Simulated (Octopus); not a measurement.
# TaHClO2F (SMILES [O]=[Ta]([OH])([F])[Cl]): a chain of runs, part 2 of 2

Octopus 16.4. The steps go on from the part before.

### Step 3. The polarisability at PZ81 LDA (scalar, in the pseudopotentials, pseudodojo_lda potentials, box margin 4 angstrom, extra states 0, frequencies ev (0) eV, grid spacing 0.19 angstrom) (run 2)

Input file geometry.xyz:

```xyz
6

O     -1.840333    -0.370917     0.676817
Ta    -0.405533     0.016883    -0.166183
O      1.007867    -0.518617     0.968417
F     -0.379833    -0.937117    -1.777383
Cl    -0.342033     2.281983    -0.567683
H      1.959867    -0.472217     0.866017
```

Run with:

```sh
$ OMP_NUM_THREADS=1 octopus > em_resp.log
```

Output:

```text
Version                : 16.4
************************** Calculation Mode **************************
Input: [CalculationMode = em_resp]
Input: [SpinComponents = unpolarized]
******************************* Space ********************************
Octopus will run in 3 dimension(s).
Octopus will treat the system as periodic in 0 dimension(s).
Input: [AllElectronType = no]
Input: [PseudopotentialSet = pseudodojo_lda]
Reading Coordinates from geometry.xyz
****************************** Species *******************************
  Species 'O'
    type             : pseudopotential
    file format      : UPF2
    valence charge   : 6.0
    atomic number    :   8
    form on file     : kleinman-bylander
    lmax             : 2
    llocal           : -1
    projectors per l : 2
    total projectors : 6
    application form : kleinman-bylander
    orbitals         :  4
    bound orbitals   :  4
  Species 'Ta'
    type             : pseudopotential
    file format      : UPF2
    valence charge   : 13.0
    atomic number    :  73
    form on file     : kleinman-bylander
    lmax             : 3
    llocal           : -1
    projectors per l : 2
    total projectors : 8
    application form : kleinman-bylander
    orbitals         : 10
    bound orbitals   : 10
  Species 'F'
    type             : pseudopotential
    file format      : UPF2
    valence charge   : 7.0
    atomic number    :   9
    form on file     : kleinman-bylander
    lmax             : 2
    llocal           : -1
    projectors per l : 2
    total projectors : 6
    application form : kleinman-bylander
    orbitals         :  4
    bound orbitals   :  4
  Species 'Cl'
    type             : pseudopotential
    file format      : UPF2
    valence charge   : 7.0
    atomic number    :  17
    form on file     : kleinman-bylander
    lmax             : 2
    llocal           : -1
    projectors per l : 2
    total projectors : 6
    application form : kleinman-bylander
    orbitals         :  4
    bound orbitals   :  4
  Species 'H'
    type             : pseudopotential
    file format      : UPF2
    valence charge   : 1.0
    atomic number    :   1
    form on file     : kleinman-bylander
    lmax             : 1
    llocal           : -1
    projectors per l : 2
    total projectors : 4
    application form : kleinman-bylander
    orbitals         :  1
    bound orbitals   :  1
***************************** Symmetries *****************************
Symmetry elements :
Symmetry group    : C1
Input: [CurvMethod = curv_affine]
Input: [DerivativesStencil = stencil_star]
Input: [SmearingFunction = semiconducting]
Input: [SymmetrizeDensity = no]
******************************* States *******************************
Total electronic charge  =       40.000
Number of states         =       20
States block-size        =        4
************************** Parallelization ***************************
Info: Octopus will run in *serial*
******************************** Grid ********************************
Simulation Box:
  Type = minimum
  Radius  [A] =   4.000
Main mesh:
  Spacing [A] = ( 0.190, 0.190, 0.190)    volume/point [A^3] =      0.00686
  # inner mesh =      95601
  # total mesh =     136268
  Grid Cutoff [eV] =  1041.634699    Grid Cutoff [Ry] =    76.558745
Input: [StatesPack = yes]
** Warning:
**   Unknown XC functional for species 'O'
** Warning:
**   Unknown XC functional for species 'F'
** Warning:
**   The XCFunctional that you selected does not match the one used
**   to generate the pseudopotentials.
Input: [StatesOrthogonalization = cholesky_serial]
**************************** Theory Level ****************************
Input: [TheoryLevel = kohn_sham]
Exchange-correlation:
  Exchange
    Slater exchange (LDA)
  Correlation
    Perdew & Zunger (Modified) (LDA)
****************************** Hartree *******************************
Input: [DressedOrbitals = no]
The chosen Poisson solver is 'interpolating scaling functions'
Input: [FilterPotentials = filter_TS]
Info: Pseudopotential for O
  Radii for localized parts:
    local part     =  1.1 A
    non-local part =  1.2 A
    orbitals       =  3.8 A
Info: Pseudopotential for Ta
  Radii for localized parts:
    local part     =  1.5 A
    non-local part =  1.8 A
    orbitals       =  5.7 A
Info: Pseudopotential for F
  Radii for localized parts:
    local part     =  1.2 A
    non-local part =  1.3 A
    orbitals       =  3.5 A
Info: Pseudopotential for Cl
  Radii for localized parts:
    local part     =  1.2 A
    non-local part =  1.4 A
    orbitals       =  4.2 A
Info: Pseudopotential for H
  Radii for localized parts:
    local part     =  1.1 A
    non-local part =  0.8 A
    orbitals       =  4.6 A
Input: [RelativisticCorrection = non_relativistic]
Input: [DFTULevel = dft_u_none]
Input: [MagneticConstrain = 0]
****************** Approximate memory requirements *******************
Mesh
  global  :       1.0 MiB
  local   :       4.2 MiB
  total   :       5.2 MiB
States
  real    :      20.8 MiB (par_kpoints + par_states + par_domains)
  complex :      41.6 MiB (par_kpoints + par_states + par_domains)
Info: Generating external potential
      done.
Input: [InteractionTiming = timing_exact]
Info: Octopus initialization completed.
Info: Starting calculation mode.
Input: [EMPerturbationType = electric]
[... 10 lines left out ...]
** Warning:
[... 11 lines left out ...]
** Warning:
[... 9 lines left out ...]
** Warning:
[... 1 line left out ...]
** Warning:
[... 1 line left out ...]
** Warning:
[... 191 lines left out ...]
Info: SCF for response converged in   15 iterations.
[... 35 lines left out ...]
    1    3            0.104497       6        0.574740E-02
[... 17 lines of this table left out ...]
SCF Residual:     0.557196E+00 (abs),     0.139299E-01 (rel)
--------------------------------------------
LR SCF Iteration:   5
Frequency:             0.000000 Eta :             0.000000
   ik  ist                norm   iters            residual
    1    1            0.034624       7        0.497819E-03
    1    2            0.113195       7        0.317249E-02
    1    3            0.094360       7        0.313736E-02
[... 17 lines of this table left out ...]
SCF Residual:     0.169952E+00 (abs),     0.424881E-02 (rel)
--------------------------------------------
LR SCF Iteration:   6
Frequency:             0.000000 Eta :             0.000000
   ik  ist                norm   iters            residual
    1    1            0.033351       7        0.228467E-03
    1    2            0.115899       7        0.133620E-02
    1    3            0.096081       7        0.129991E-02
[... 17 lines of this table left out ...]
SCF Residual:     0.540263E-01 (abs),     0.135066E-02 (rel)
--------------------------------------------
LR SCF Iteration:   7
Frequency:             0.000000 Eta :             0.000000
   ik  ist                norm   iters            residual
    1    1            0.033003       6        0.136612E-03
    1    2            0.116339       6        0.409560E-03
    1    3            0.096686       6        0.520486E-03
[... 17 lines of this table left out ...]
SCF Residual:     0.214747E-01 (abs),     0.536867E-03 (rel)
--------------------------------------------
LR SCF Iteration:   8
Frequency:             0.000000 Eta :             0.000000
   ik  ist                norm   iters            residual
    1    1            0.032802       7        0.309679E-04
    1    2            0.116494       7        0.111661E-03
    1    3            0.096599       7        0.113506E-03
[... 17 lines of this table left out ...]
SCF Residual:     0.955967E-02 (abs),     0.238992E-03 (rel)
--------------------------------------------
LR SCF Iteration:   9
Frequency:             0.000000 Eta :             0.000000
   ik  ist                norm   iters            residual
    1    1            0.032741       7        0.204475E-04
    1    2            0.116322       7        0.792359E-04
    1    3            0.096373       7        0.909926E-04
[... 17 lines of this table left out ...]
SCF Residual:     0.281661E-02 (abs),     0.704153E-04 (rel)
--------------------------------------------
LR SCF Iteration:  10
Frequency:             0.000000 Eta :             0.000000
   ik  ist                norm   iters            residual
    1    1            0.032761       7        0.352318E-05
    1    2            0.116259       7        0.179917E-04
    1    3            0.096346       7        0.160965E-04
[... 17 lines of this table left out ...]
SCF Residual:     0.141983E-02 (abs),     0.354958E-04 (rel)
--------------------------------------------
LR SCF Iteration:  11
Frequency:             0.000000 Eta :             0.000000
   ik  ist                norm   iters            residual
    1    1            0.032773       7        0.236534E-05
    1    2            0.116260       7        0.745009E-05
    1    3            0.096348       7        0.947177E-05
[... 17 lines of this table left out ...]
SCF Residual:     0.476517E-03 (abs),     0.119129E-04 (rel)
--------------------------------------------
LR SCF Iteration:  12
Frequency:             0.000000 Eta :             0.000000
   ik  ist                norm   iters            residual
    1    1            0.032774       6        0.121004E-05
    1    2            0.116266       6        0.322743E-05
    1    3            0.096354       6        0.364985E-05
[... 17 lines of this table left out ...]
SCF Residual:     0.227577E-03 (abs),     0.568942E-05 (rel)
--------------------------------------------
LR SCF Iteration:  13
Frequency:             0.000000 Eta :             0.000000
   ik  ist                norm   iters            residual
    1    1            0.032774       8        0.671634E-06
    1    2            0.116274       8        0.145242E-05
    1    3            0.096361       8        0.127569E-05
[... 17 lines of this table left out ...]
SCF Residual:     0.641755E-04 (abs),     0.160439E-05 (rel)
--------------------------------------------
LR SCF Iteration:  14
Frequency:             0.000000 Eta :             0.000000
   ik  ist                norm   iters            residual
    1    1            0.032774       6        0.593931E-06
    1    2            0.116275       6        0.978762E-06
    1    3            0.096362       6        0.606029E-06
[... 17 lines of this table left out ...]
SCF Residual:     0.231389E-04 (abs),     0.578472E-06 (rel)
--------------------------------------------
LR SCF Iteration:  15
Frequency:             0.000000 Eta :             0.000000
   ik  ist                norm   iters            residual
    1    1            0.032774       0        0.896384E-06
    1    2            0.116274       5        0.902574E-06
    1    3            0.096361       5        0.524173E-06
[... 17 lines of this table left out ...]
SCF Residual:     0.107075E-04 (abs),     0.267688E-06 (rel)
--------------------------------------------
LR SCF Iteration:  16
Frequency:             0.000000 Eta :             0.000000
   ik  ist                norm   iters            residual
    1    1            0.032774       4        0.674288E-06
    1    2            0.116274       0        0.556199E-06
    1    3            0.096361       0        0.380149E-06
[... 17 lines of this table left out ...]
SCF Residual:     0.364513E-05 (abs),     0.911284E-07 (rel)
--------------------------------------------
Info: SCF for response converged in   16 iterations.
      Total Hamiltonian applications:    4703
Info: Calculating polarizabilities.
Octopus emitted 6 warnings.
Octopus used 2 experimental features:
  Since you used one or more experimental features, results are likely
  wrong and should not  be considered as valid scientific data.  Check
  or contact the octopus developers for details.
```

It took 49 s on 1 thread of AMD EPYC 7R43 (Zen 3), shared host; peak memory 0.2 GiB.

### Step 4. Summary of results

The summary covers parts 1 to 2.

| quantity | value |
| --- | --- |
| run 1, PZ81 LDA: total energy | -139.94200 Eh |
| run 1, PZ81 LDA: dipole moment | 3.52 D |
| run 1, PZ81 LDA: HOMO energy | -8.21 eV |
| run 2, PZ81 LDA: mean static polarisability | 61.0 bohr³ |
